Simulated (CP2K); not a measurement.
# GFN2-xTB run of InHCl2O (InCl2(OH))

What is the energy change on altering one bond length of InHCl2O (InCl2(OH)) at GFN2-xTB? 

The results are computed with CP2K 2026.2.

3 further runs of the same task are left out: 3 set aside as unsound or not needed.

## Step 1: The system as given

The species is InHCl2O (5 atoms), meant as a singlet with charge 0. SMILES: `[OH][In]([Cl])[Cl]`. The shape comes from GFN2-xTB, which is rough for such elements, and wasn't checked as a minimum.

Bond lengths: In1–Cl2 2.276 Å, In1–Cl3 2.297 Å, In1–O4 1.951 Å, O4–H5 0.958 Å. Angles: Cl2–In1–Cl3 126.9°, Cl2–In1–O4 118.0°, Cl3–In1–O4 115.1°, In1–O4–H5 112.4°.

## Step 2: Energy and forces at GFN2-xTB

Input file molecule.inp:

```
&GLOBAL
   PROJECT molecule
   RUN_TYPE ENERGY_FORCE
   PRINT_LEVEL MEDIUM
&END GLOBAL
&FORCE_EVAL
   METHOD QS
   &DFT
      CHARGE 0
      MULTIPLICITY 1
      &QS
         METHOD XTB
         EPS_DEFAULT 1.0E-10
         &XTB
            GFN_TYPE TBLITE
            &TBLITE
               METHOD GFN2
            &END TBLITE
            CHECK_ATOMIC_CHARGES F
         &END XTB
      &END QS
      &POISSON
         PERIODIC NONE
         POISSON_SOLVER ANALYTIC
      &END POISSON
      &SCF
         SCF_GUESS ATOMIC
         EPS_SCF 1.0E-07
         MAX_SCF 150
         ADDED_MOS 8
         &DIAGONALIZATION
            ALGORITHM STANDARD
         &END DIAGONALIZATION
         &MIXING
            METHOD DIRECT_P_MIXING
            ALPHA 0.4
         &END MIXING
         &SMEAR ON
            METHOD FERMI_DIRAC
            ELECTRONIC_TEMPERATURE [K] 300
         &END SMEAR
      &END SCF
      &PRINT
         &MOMENTS
            PERIODIC F
            REFERENCE COM
            MAX_MOMENT 1
         &END MOMENTS
         &MO ON
            ENERGIES T
            OCCUPATION_NUMBERS T
            NDIGITS 6
            &EACH
               QS_SCF 0
            &END EACH
            ADD_LAST NUMERIC
         &END MO
         &HIRSHFELD OFF
         &END HIRSHFELD
      &END PRINT
   &END DFT
   &SUBSYS
      &CELL
         ABC [angstrom] 14 13.5 10.7
         PERIODIC NONE
      &END CELL
      &COORD
         UNIT bohr
         In     0.6624624     0.6134051    -0.1473419
         Cl     4.9157824     0.8911381    -0.7236328
         Cl    -2.1787030     3.8954436    -0.0979634
         O     -0.8019242    -2.7302763     0.3721060
         H     -2.5976175    -2.6697295     0.5968322
      &END COORD
      &TOPOLOGY
         &CENTER_COORDINATES
         &END CENTER_COORDINATES
      &END TOPOLOGY
   &END SUBSYS
   &PRINT
      &FORCES ON
      &END FORCES
   &END PRINT
&END FORCE_EVAL
```

The run is started by

```
$ OMP_NUM_THREADS=1 cp2k.psmp -i molecule.inp > molecule.out 2>&1
```

The program printed:

```text
CP2K| version string:                                       CP2K version 2026.2
[...]
 GLOBAL| Method name                                                        CP2K
[...]
 GLOBAL| Run type                                                   ENERGY_FORCE
[...]
                             - Atoms:                                          5
[...]
                             - Spherical basis functions:                     32
[...]
 Number of electrons:                                                         24
[...]
  *** SCF run converged in    24 steps ***
[...]
  Fermi energy:                                                -0.36699539929856
[...]
 TB_DIPOLE| Moment [Debye]         -0.83036896       0.41625784       0.06348862
 TB_DIPOLE| Derivative [a.u.]       0.00000000       0.00000000       0.00000000
[...]
 ENERGY| Total FORCE_EVAL ( QS ) energy [hartree]            -15.000400252996071
 FORCES| Atomic forces [hartree/bohr]
 FORCES|   Atom     x               y               z               |f|
 FORCES|      1  2.15892919E-04 -1.77657948E-04  1.91053538E-05   2.80244739E-04
 FORCES|      2 -1.62720364E-04 -1.32532726E-06  1.23020612E-05   1.63190116E-04
 FORCES|      3 -7.97449214E-05  1.18528552E-04 -1.13437366E-05   1.43307189E-04
 FORCES|      4  8.93680781E-05  7.79169907E-05 -3.36559228E-05   1.23249470E-04
 FORCES|      5 -6.27957120E-05 -1.74622676E-05  1.35922445E-05   6.65806379E-05
 FORCES| Sum     1.65611882E-17  1.69948691E-17 -4.75524297E-18
 FORCES| Total atomic force                                       2.42014641E-17
[...]
```

Run time: 0.51 s. Hardware: 1 thread of Arm Neoverse N1, shared host; peak memory 0.14 GiB.

## Step 3: The distorted shape at the same level

Input file qs.inp:

```
&FORCE_EVAL
    METHOD Quickstep
    &DFT
        # Quickstep
        &QS
            METHOD XTB
            EPS_DEFAULT 1.0E-10
            &XTB
                GFN_TYPE TBLITE
                &TBLITE
                    METHOD GFN2
                &END TBLITE
                CHECK_ATOMIC_CHARGES F
            &END XTB
        &END QS
        # cluster boundary conditions
        &POISSON
            PERIODIC NONE
            POISSON_SOLVER ANALYTIC
        &END POISSON
        &SCF
            SCF_GUESS ATOMIC
            EPS_SCF 1.0E-07
            MAX_SCF 150
            ADDED_MOS 8
            &DIAGONALIZATION
                ALGORITHM STANDARD
            &END DIAGONALIZATION
            &MIXING
                METHOD DIRECT_P_MIXING
                ALPHA 0.4
            &END MIXING
            &SMEAR ON
                METHOD FERMI_DIRAC
                ELECTRONIC_TEMPERATURE [K] 300
            &END SMEAR
        &END SCF
        # extra output
        &PRINT
            &MOMENTS
                PERIODIC F
                REFERENCE COM
                MAX_MOMENT 1
            &END MOMENTS
            &MO ON
                ENERGIES T
                OCCUPATION_NUMBERS T
                NDIGITS 6
                &EACH
                    QS_SCF 0
                &END EACH
                ADD_LAST NUMERIC
            &END MO
            &HIRSHFELD OFF
            &END HIRSHFELD
        &END PRINT
    &END DFT
    &SUBSYS
        # vacuum box
        &CELL
            ABC 14.4 13.5 10.8
            PERIODIC NONE
        &END CELL
        &COORD
            UNIT bohr
            In    -0.1882186     0.5578566    -0.0320819
            Cl     4.9157824     0.8911381    -0.7236328
            Cl    -3.0293840     3.8398951     0.0172967
            O     -1.6526052    -2.7858248     0.4873660
            H     -3.4482985    -2.7252780     0.7120923
        &END COORD
        &TOPOLOGY
            &CENTER_COORDINATES
            &END CENTER_COORDINATES
        &END TOPOLOGY
    &END SUBSYS
    &PRINT
        &FORCES ON
        &END FORCES
    &END PRINT
&END FORCE_EVAL
&GLOBAL
    PROJECT qs
    RUN_TYPE ENERGY_FORCE
    PRINT_LEVEL MEDIUM
&END GLOBAL
```

The run is started by

```
$ OMP_NUM_THREADS=1 cp2k.psmp -i qs.inp -o qs.out
```

The program printed:

```text
CP2K| version string:                                       CP2K version 2026.2
[...]
 GLOBAL| Method name                                                        CP2K
[...]
 GLOBAL| Run type                                                   ENERGY_FORCE
[...]
                             - Atoms:                                          5
[...]
                             - Spherical basis functions:                     32
[...]
 Number of electrons:                                                         24
[...]
  *** SCF run converged in    24 steps ***
[...]
  Fermi energy:                                                -0.39970237293760
[...]
 TB_DIPOLE| Moment [Debye]         -2.15050114       0.46368716       0.22952899
 TB_DIPOLE| Derivative [a.u.]       0.00000000       0.00000000       0.00000000
[...]
 ENERGY| Total FORCE_EVAL ( QS ) energy [hartree]            -14.978802112521251
 FORCES| Atomic forces [hartree/bohr]
 FORCES|   Atom     x               y               z               |f|
 FORCES|      1  4.04815552E-02  1.93903261E-03 -5.39478734E-03   4.08854484E-02
 FORCES|      2 -3.80806357E-02 -1.95913460E-03  5.10107167E-03   3.84706896E-02
 FORCES|      3 -1.30901911E-03  1.59534751E-03  6.04023748E-06   2.06366209E-03
 FORCES|      4  1.47367116E-04 -2.23604123E-03  1.91296764E-04   2.24904244E-03
 FORCES|      5 -1.23926747E-03  6.60795704E-04  9.63786667E-05   1.40773708E-03
 FORCES| Sum     1.10588622E-17 -1.36609474E-17 -6.87113127E-18
 FORCES| Total atomic force                                       1.88714695E-17
[...]
```

It took 0.5 s on 1 thread of Arm Neoverse N1, shared host; peak memory 0.14 GiB.

## Step 4: Summary of results

At GFN2-xTB:

| quantity | value |
| --- | --- |
| first shape: total energy | -15.00040 Eh |
| first shape: dipole moment (from atomic charges alone) | 0.93 D |
| first shape: HOMO energy | -12.32 eV |
| first shape: LUMO energy | -9.09 eV |
| first shape: HOMO–LUMO gap | 3.23 eV |
| first shape: largest force on an atom | 0.014 eV/Å |
| distorted shape: total energy | -14.97880 Eh |
| distorted shape: dipole moment (from atomic charges alone) | 2.21 D |
| distorted shape: HOMO energy | -11.78 eV |
| distorted shape: LUMO energy | -9.99 eV |
| distorted shape: HOMO–LUMO gap | 1.79 eV |
| distorted shape: largest force on an atom | 2.102 eV/Å |
| energy change with the In1–Cl2 bond stretched from 2.276 to 2.731 Å | 0.588 eV |

What this shows: With the In1–Cl2 bond stretched from 2.276 to 2.731 Å the energy rises by 0.59 eV (13.6 kcal/mol). The dipole (first shape) comes from point charges on the atoms alone, without atomic dipoles, so it is partial. The dipole (distorted shape) comes from point charges on the atoms alone, without atomic dipoles, so it is partial.
